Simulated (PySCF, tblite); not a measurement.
# C₄H₁₂GeO₂Si: geometry, infrared bands and NMR shifts

Wanted: the infrared bands and NMR shifts of C₄H₁₂GeO₂Si (`[CH3][GeH2][O]C[SiH]1COC1`), by calculation.

Programs: tblite 0.8.0 and PySCF 2.14.0, with density-fitted response routines of our own. Each step states its level of theory. These are calculated values for one molecule in the gas phase, unless marked as measured. Atoms count from 0, in the outputs and in this text.

## (1) Starting geometry

20 atoms, charge 0, multiplicity 1; geometry from: force field or distance geometry start.

Bonds of the start (Å): C0–Ge1 1.94, Ge1–O2 1.77, O2–C3 1.40, C3–Si4 1.84, Si4–C5 1.84, C5–O6 1.38, O6–C7 1.40, C7–Si4 1.86, C0–H8 1.12, C0–H9 1.12, C0–H10 1.10, Ge1–H11 1.56, Ge1–H12 1.57, C3–H13 1.12, C3–H14 1.12, Si4–H15 1.45, C5–H16 1.12, C5–H17 1.12, C7–H18 1.10, C7–H19 1.12.

## (2) Geometry optimisation with GFN2-xTB

Job settings and geometry (Å):

```
{"job": {"kind": "relax", "xc": "GFN2-xTB", "basis": "xTB"}, "charge": 0, "multiplicity": 1}
C      3.412600     0.429400    -0.264700
Ge     2.361300    -1.177600    -0.540700
O      0.750100    -0.673600    -1.080500
C      0.148400     0.089300    -0.075200
Si    -1.517200     0.574200    -0.692100
C     -2.793300     1.114700     0.514400
O     -2.831800    -0.171900     1.007200
C     -2.754400    -0.745800    -0.262100
H      4.045600     0.564800    -1.182300
H      2.727500     1.310200    -0.234600
H      4.038500     0.392600     0.640200
H      2.997300    -1.955300    -1.729000
H      2.305000    -2.068200     0.750100
H      0.775300     0.969200     0.222400
H      0.079700    -0.574400     0.825300
H     -1.589200     1.095000    -2.038600
H     -2.451900     1.913300     1.214900
H     -3.726500     1.385800    -0.048700
H     -3.721700    -0.709200    -0.775500
H     -2.260600    -1.752000    -0.195500
```

Command:

```bash
> OMP_NUM_THREADS=1 python probes_run.py task.json out
```

This one command runs all jobs of the session in turn.

Output:

```text
step      E/eV     max force
  0    -717.72709    3.779
  1    -718.12512    1.127
  2    -718.25480    1.038
  3    -718.44261    0.721
  4    -718.51866    0.658
  5    -718.57066    0.439
  6    -718.59691    0.505
  7    -718.62958    0.409
  8    -718.65086    0.392
  9    -718.66983    0.440
 10    -718.68697    0.502
 11    -718.70550    0.467
 12    -718.72378    0.457
 13    -718.73950    0.361
 14    -718.75160    0.227
 15    -718.76172    0.257
 16    -718.77163    0.320
 17    -718.78282    0.369
 18    -718.79391    0.261
 19    -718.80328    0.294
 20    -718.81182    0.247
 21    -718.82039    0.333
 22    -718.82842    0.327
 23    -718.83489    0.200
 24    -718.83893    0.149
 25    -718.84204    0.141
 26    -718.84636    0.237
 27    -718.85193    0.274
 28    -718.85805    0.237
 29    -718.86086    0.402
 30    -718.86684    0.154
 31    -718.87003    0.128
 32    -718.87564    0.110
 33    -718.87761    0.110
 34    -718.88028    0.092
 35    -718.88232    0.116
 36    -718.88447    0.130
 37    -718.88685    0.126
 38    -718.88889    0.121
 39    -718.89048    0.123
 40    -718.89216    0.118
 41    -718.89448    0.111
 42    -718.89693    0.114
 43    -718.89918    0.121
 44    -718.90072    0.102
 45    -718.90181    0.073
 46    -718.90269    0.058
 47    -718.90361    0.069
 48    -718.90417    0.066
 49    -718.90501    0.060
 50    -718.90587    0.066
 51    -718.90691    0.075
 52    -718.90786    0.077
 53    -718.90858    0.054
 54    -718.90905    0.053
 55    -718.90944    0.051
 56    -718.90982    0.047
 57    -718.91019    0.043
 58    -718.91055    0.050
 59    -718.91094    0.054
 60    -718.91143    0.057
 61    -718.91197    0.064
 62    -718.91240    0.046
 63    -718.91273    0.044
 64    -718.91298    0.045
 65    -718.91332    0.053
 66    -718.91378    0.057
 67    -718.91432    0.051
 68    -718.91479    0.056
 69    -718.91525    0.059
 70    -718.91581    0.062
 71    -718.91658    0.058
 72    -718.91745    0.055
 73    -718.91814    0.066
 74    -718.91855    0.059
 75    -718.91880    0.040
 76    -718.91905    0.039
 77    -718.91934    0.039
 78    -718.91968    0.036
 79    -718.91986    0.029
 80    -718.92003    0.029
 81    -718.92023    0.043
 82    -718.92047    0.051
 83    -718.92069    0.038
 84    -718.92088    0.035
 85    -718.92103    0.027
 86    -718.92118    0.037
 87    -718.92132    0.032
 88    -718.92140    0.017
 89    -718.92145    0.017
 90    -718.92149    0.018
 91    -718.92154    0.017
 92    -718.92160    0.020
 93    -718.92170    0.022
 94    -718.92180    0.021
 95    -718.92189    0.028
 96    -718.92197    0.026
 97    -718.92203    0.018
 98    -718.92210    0.025
 99    -718.92216    0.026
100    -718.92222    0.017
101    -718.92226    0.014
102    -718.92230    0.016
103    -718.92234    0.023
104    -718.92239    0.021
105    -718.92243    0.015
106    -718.92248    0.018
107    -718.92254    0.018
108    -718.92259    0.018
109    -718.92262    0.011
110    -718.92264    0.011
111    -718.92267    0.016
112    -718.92272    0.027
113    -718.92281    0.038
114    -718.92296    0.040
115    -718.92314    0.028
116    -718.92331    0.029
117    -718.92343    0.025
118    -718.92353    0.025
119    -718.92362    0.021
120    -718.92368    0.017
121    -718.92371    0.017
122    -718.92375    0.017
123    -718.92381    0.023
124    -718.92390    0.030
125    -718.92405    0.032
126    -718.92429    0.039
127    -718.92446    0.037
128    -718.92470    0.042
129    -718.92494    0.045
130    -718.92506    0.096
131    -718.92560    0.079
132    -718.92631    0.077
133    -718.92749    0.124
134    -718.92815    0.065
135    -718.92887    0.070
136    -718.91390    0.631
137    -718.93030    0.068
138    -718.93125    0.064
139    -718.91733    0.694
140    -718.93333    0.044
141    -718.93459    0.034
142    -718.92337    0.577
143    -718.93597    0.027
144    -718.93673    0.032
145    -718.93661    0.220
146    -718.93787    0.054
147    -718.93819    0.063
148    -718.93897    0.118
149    -718.93959    0.089
150    -718.94184    0.064
151    -718.94293    0.076
152    -718.94441    0.136
153    -718.94535    0.133
154    -718.94672    0.103
155    -718.94822    0.065
156    -718.94864    0.046
157    -718.94893    0.040
158    -718.94918    0.049
159    -718.94934    0.040
160    -718.94948    0.033
161    -718.94962    0.036
162    -718.94980    0.040
163    -718.95000    0.034
164    -718.95021    0.032
165    -718.95038    0.025
166    -718.95055    0.032
167    -718.95071    0.033
168    -718.95086    0.048
169    -718.95104    0.030
170    -718.95131    0.029
171    -718.95147    0.027
172    -718.95175    0.034
173    -718.95198    0.038
174    -718.95224    0.039
175    -718.95247    0.036
176    -718.95268    0.030
177    -718.95286    0.025
178    -718.95305    0.025
179    -718.95321    0.026
180    -718.95322    0.058
181    -718.95342    0.027
182    -718.95349    0.016
183    -718.95360    0.023
184    -718.95367    0.022
185    -718.95375    0.016
186    -718.95382    0.015
187    -718.95387    0.016
188    -718.95391    0.017
189    -718.95394    0.011
190    -718.95396    0.013
191    -718.95398    0.008
```

Relaxation path: (not every step is listed)

```tsv
step	energy from step 0 (eV)	largest force (eV/Å)
0	0.0000	3.7794
1	-0.3980	1.1272
2	-0.5277	1.0379
3	-0.7155	0.7214
4	-0.7916	0.6584
5	-0.8436	0.4394
6	-0.8698	0.5050
7	-0.9025	0.4089
8	-0.9238	0.3918
25	-1.1150	0.1410
42	-1.1698	0.1143
59	-1.1839	0.0535
76	-1.1920	0.0393
93	-1.1946	0.0223
110	-1.1956	0.0115
127	-1.1974	0.0365
144	-1.2096	0.0322
161	-1.2225	0.0360
178	-1.2260	0.0255
186	-1.2267	0.0149
187	-1.2268	0.0162
188	-1.2268	0.0171
189	-1.2269	0.0108
190	-1.2269	0.0127
191	-1.2269	0.0081
```

Distances of close pairs at the start and the end, largest changes first:

```tsv
bond	before (Å)	after (Å)	change (Å)
Si4–C5	1.837	1.924	+0.086
Si4–C7	1.860	1.923	+0.064
C3–Si4	1.841	1.900	+0.059
Ge1–H11	1.556	1.497	-0.059
C5–O6	1.378	1.433	+0.055
Ge1–H12	1.569	1.517	-0.053
O6–C7	1.395	1.435	+0.040
C0–H8	1.123	1.088	-0.035
```

The end geometry stands in the next job.

## (3) Infrared spectrum with GFN2-xTB

Job settings and geometry (Å):

```
{"job": {"kind": "ir", "xc": "GFN2-xTB", "basis": "xTB"}, "charge": 0, "multiplicity": 1}
C      3.741203     0.424082    -0.357695
Ge     2.535321    -1.122473    -0.589277
O      0.861719    -0.582985    -0.777269
C      0.145153     0.177538     0.188508
Si    -1.566723     0.369238    -0.613975
C     -2.992354     1.252647     0.328726
O     -3.823148     0.086110     0.280554
C     -2.948856    -0.918441    -0.253629
H      3.578242     1.147849    -1.153198
H      3.557598     0.914525     0.596310
H      4.781327     0.114856    -0.383155
H      2.676840    -1.870024    -1.878615
H      2.598680    -2.065972     0.596476
H      0.635113     1.141715     0.356060
H      0.117970    -0.345356     1.149410
H     -1.423627     0.748563    -2.022271
H     -2.818569     1.547022     1.368530
H     -3.490831     2.080143    -0.178617
H     -3.425084    -1.406329    -1.106598
H     -2.745121    -1.682030     0.504681
```

Output:

```text
mode    cm-1     km/mol
  1      23.2      0.06
  2      26.1      1.09
  3      53.4      6.78
  4      71.8      2.12
  5      90.6      3.82
  6     111.7      0.24
  7     144.5      4.94
  8     179.3      2.81
  9     183.5      5.26
 10     218.7      9.13
 11     418.5     56.61
 12     499.5     20.57
 13     503.3     81.28
 14     529.6     80.40
 15     571.9     37.28
 16     618.7     36.06
 17     634.6     99.96
 18     663.5    270.17
 19     680.1     75.10
 20     704.9     16.56
 21     733.6      5.25
 22     758.9     62.54
 23     778.8    219.61
 24     784.9      3.17
 25     797.3    178.75
 26     810.7    137.37
 27     843.2     77.06
 28     971.9     50.86
 29    1030.9     80.59
 30    1032.0     81.41
 31    1131.0      3.06
 32    1142.0     20.23
 33    1186.7     18.23
 34    1212.8      0.86
 35    1218.7      1.25
 36    1268.9      5.77
 37    1318.6      9.25
 38    1450.6      1.00
 39    1455.6      0.86
 40    1464.6      1.01
 41    1467.5      1.20
 42    1474.1      0.24
 43    1869.1    355.08
 44    2024.2    393.17
 45    2239.6    281.62
 46    2886.1     40.87
 47    2894.6     50.79
 48    2900.6     46.88
 49    2909.2     54.26
 50    2942.4     38.62
 51    2951.0     36.63
 52    3001.6     22.89
 53    3009.1     18.80
 54    3036.2     14.26
```

Hardware: 1 thread of AMD EPYC 9R45, shared host.

The strongest bands and the atoms that carry them (share of the mass-weighted mode):

```tsv
cm⁻¹	km/mol	atoms
635	100.0	H15 46 %
664	270.2	H11 42 %, H12 31 %
779	219.6	H10 29 %, H12 16 %, H11 15 %, H9 15 %
797	178.8	H11 24 %, H9 19 %, H8 13 %
811	137.4	H12 38 %, H8 20 %, H11 14 %
1869	355.1	H12 95 %
2024	393.2	H11 95 %
2240	281.6	H15 97 %
```

## (4) Nuclear shieldings: PBE0/pcSseg-1

Same as in step 3 but for these lines:

```diff
@@ -1,2 +1,2 @@
-{"job": {"kind": "ir", "xc": "GFN2-xTB", "basis": "xTB"}, "charge": 0, "multiplicity": 1}
+{"job": {"kind": "nmr", "xc": "PBE0", "basis": "pcSseg-1"}, "charge": 0, "multiplicity": 1}
 C      3.741203     0.424082    -0.357695
```

Level: GIAO PBE0/pcSseg-1 NMR shielding, non-relativistic, gas phase.

Output:

```text
coarse grid: 74576 points
cycle   1  E = -2675.3533281704  dE =  1.130e-01  |g| = 1.223e+00  |ddm| = 4.035e+00
cycle   2  E = -2675.0643752197  dE =  2.890e-01  |g| = 1.723e+00  |ddm| = 2.183e+00
cycle   3  E = -2675.5315262514  dE = -4.672e-01  |g| = 2.721e-01  |ddm| = 1.599e+00
cycle   4  E = -2675.5433239417  dE = -1.180e-02  |g| = 8.582e-02  |ddm| = 2.268e-01
cycle   5  E = -2675.5444143688  dE = -1.090e-03  |g| = 1.965e-02  |ddm| = 7.566e-02
cycle   6  E = -2675.5444789230  dE = -6.455e-05  |g| = 8.047e-03  |ddm| = 2.045e-02
cycle   7  E = -2675.5444889430  dE = -1.002e-05  |g| = 1.020e-03  |ddm| = 5.693e-03
cycle   8  E = -2675.5444891529  dE = -2.099e-07  |g| = 3.524e-04  |ddm| = 1.209e-03
final grid: 156680 points
cycle   9  E = -2675.5444901866  dE = -3.696e-08  |g| = 3.862e-04  |ddm| = 1.460e-03
cycle  10  E = -2675.5444901690  dE =  1.759e-08  |g| = 4.782e-04  |ddm| = 6.515e-04
cycle  11  E = -2675.5444902204  dE = -5.138e-08  |g| = 4.776e-05  |ddm| = 3.509e-04
cycle  12  E = -2675.5444902207  dE = -3.656e-10  |g| = 7.810e-06  |ddm| = 3.580e-05
converged SCF energy = -2675.5444902207

GIAO shielding tensors (ppm)
atom      isotropic    diamagn.    paramagn.     s11        s22        s33       span
  0 C      190.402     251.874     -61.472    178.951    194.128    198.126     19.175
  1 Ge    1324.815    2756.285   -1431.470   1168.225   1295.047   1511.172    342.948
  2 O      347.135     404.237     -57.102    299.778    365.768    375.858     76.080
  3 C      126.723     252.256    -125.533     94.387    103.675    182.107     87.719
  4 Si     349.180     878.563    -529.383    319.449    352.671    375.419     55.970
  5 C      118.038     255.789    -137.751     66.982     98.581    188.553    121.571
  6 O      324.640     392.133     -67.493    244.310    338.099    391.511    147.201
  7 C      115.013     254.639    -139.626     64.772     96.810    183.458    118.685
  8 H       31.217      30.661       0.556     26.226     28.546     38.879     12.653
  9 H       30.805      31.877      -1.072     25.794     28.982     37.637     11.843
 10 H       31.518      26.080       5.437     26.738     27.669     40.146     13.407
 11 H       26.865      29.440      -2.575     19.520     22.749     38.327     18.807
 12 H       26.582      29.565      -2.983     19.912     22.389     37.445     17.533
 13 H       27.813      33.951      -6.138     22.763     28.143     32.533      9.770
 14 H       27.645      33.548      -5.903     23.102     26.325     33.507     10.406
 15 H       26.283      29.023      -2.740     22.775     26.463     29.612      6.837
 16 H       27.182      31.737      -4.555     23.438     26.453     31.655      8.217
 17 H       27.222      29.859      -2.637     23.635     25.866     32.166      8.530
 18 H       26.967      30.134      -3.167     23.389     25.973     31.541      8.152
 19 H       26.909      31.960      -5.051     23.067     26.395     31.265      8.198
```

Wall time 31 s (1 thread of AMD EPYC 9R45, shared host); peak memory 0.96 GiB.

Shifts follow as δ = σ(reference) − σ, with reference shieldings (ppm) from runs at the same level and on the same kind of geometry: 1H TMS 31.72, 13C TMS 186.9, 29Si TMS 349.2, 17O H2O 336.1, 73Ge GeMe4 1331. The references are single molecules in the gas phase, so shifts against H2O, NH3, PH3, H3PO4 or CFCl3 are not on the usual liquid scales and can be off by tens of ppm. Atoms listed in one row are averaged.

```tsv
atoms	environment	σ (ppm)	δ (ppm)
C5, C7	sp3 CH2 bonded to O and Si	116.5	70.4
C3	sp3 CH2 bonded to O and Si	126.7	60.2
C0	methyl carbon bonded to Ge	190.4	-3.5
H15	hydrogen on a silicon bonded to 3 C, in a 4-membered ring	26.28	5.43
H11, H12	hydrogen on a germanium bonded to C, O	26.72	4.99
H16, H19	hydrogen on an sp3 CH2 bonded to O and Si	27.05	4.67
H17, H18	hydrogen on an sp3 CH2 bonded to O and Si	27.09	4.62
H13, H14	hydrogen on an sp3 CH2 bonded to O and Si	27.73	3.99
H8, H9, H10	hydrogen on a methyl carbon bonded to Ge	31.18	0.54
Ge1	germanium bonded to C, O, 2 H	1325	6
O6	ether oxygen	324.6	11.4
O2	oxygen bonded to C, Ge	347.1	-11.1
Si4	silicon bonded to 3 C, H, in a 4-membered ring	349.2	0.0
```

The run also stored atomic charges by several schemes (e):

```tsv
atoms	Mulliken	IAO	Hirshfeld	ESP fit
C0	-0.58	-0.70	-0.20	-0.58
Ge1	0.67	0.87	0.42	0.68
O2	-0.75	-0.62	-0.25	-0.45
C3	-0.22	-0.33	-0.09	-0.12
Si4	0.75	0.88	0.37	0.36
C5, C7	-0.22	-0.33	-0.10	-0.08
O6	-0.51	-0.41	-0.17	-0.36
```

Mayer bond orders: C0–Ge1 0.98, Ge1–O2 0.79, O2–C3 0.85, C3–Si4 0.89, Si4–C5 0.91, C5–O6 0.90, O6–C7 0.90, C7–Si4 0.94.

Ring of atoms Si4, C5, O6, C7: NICS(0) 2.0, NICS(1) 1.1, NICS(1)zz 6.2 ppm (means of both faces).

## (5) Results

| quantity | value |
| --- | --- |
| strongest single infrared mode (GFN2-xTB) | 2024 cm⁻¹, 393 km/mol |
| zero-point energy (GFN2-xTB) | 91.4 kcal/mol |
| 13C shifts against TMS (PBE0/pcSseg-1, means over atoms taken as alike) | 70.4, 60.2, -3.5 ppm |
| 1H shifts against TMS (PBE0/pcSseg-1, means over atoms taken as alike) | 5.43, 4.99, 4.67, 4.62, 3.99, 0.54 ppm |
| 73Ge shifts against GeMe4 (PBE0/pcSseg-1) | 6 ppm |
| 17O shifts against H2O (PBE0/pcSseg-1) | 11.4, -11.1 ppm |
| 29Si shifts against TMS (PBE0/pcSseg-1) | 0.0 ppm |

In words: Over 191 steps the energy fell by 1.227 eV; of the close pairs, Si4–C5 changed most, 1.837 to 1.924 Å. All 54 modes are real, so the xTB geometry is a minimum. The strongest single mode, at 2024 cm⁻¹, moves mainly H11. GFN2-xTB is a fitted tight-binding method: band positions and strengths are rough. Its intensities can rank the bands wrongly. At PBE0/pcSseg-1: Shielding is most anisotropic at Ge1 (span 343 ppm, paramagnetic term -1431 ppm). Spin-orbit coupling is left out, which matters for shieldings and couplings at and beside the heavy atoms.
